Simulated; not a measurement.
Input of a run:

The input input.yaml:

```yaml
crystal:
  lattice:
    - [4.29494, 0.0, 0.0]
    - [0.0, 4.29494, 0.0]
    - [0.0, 0.0, 4.29494]
  atoms:
    - { symbol: Cs, position: [0.0, 0.0, 0.0] }
    - { symbol: As, position: [0.5, 0.5, 0.5] }
hamiltonian:
  xc: lda
  pseudopotentials: { kind: paw }
kpoints:
  mp_grid: { grid: [6, 6, 6] }
scf:
  occupations: { method: fermi_dirac, width: 0.05 }
output:
  forces: true
  stress: true
  eigenvalues: true
relax:
  f_tol: 0.01
  max_steps: 40
  cell: { stress_tol: 0.05, p_target: 10.0 }
```

Potentials or basis: built-in PAW.

Launch:

```bash
$ dft run input.yaml --threads 2 --pin off --max-ram 5632MiB --backend cpu --events-out ev --progress --plain --runs-dir out
```

(1) Predict the space group after relaxing (to 0.05 Å).

(2) Predict the band gap on the k mesh.

(3) Estimate the relaxed volume.

## Answers

(1) Pm-3m (No. 221).

(2) none (metal or under the smearing width).

(3) 26.17 Å³/atom.

Caveat: the volume moved by over 15 %; the PAW data sets come from PBE, with cores solved anew for the run's functional, which leaves a small shift of forces and pressure.

Time and hardware: the LDA cell relaxation behind this (2 atoms in its input) took 5.1 s on 2 threads of Arm Neoverse V2, with a peak memory of 0.34 GiB. The host was shared, and the program was a development build.
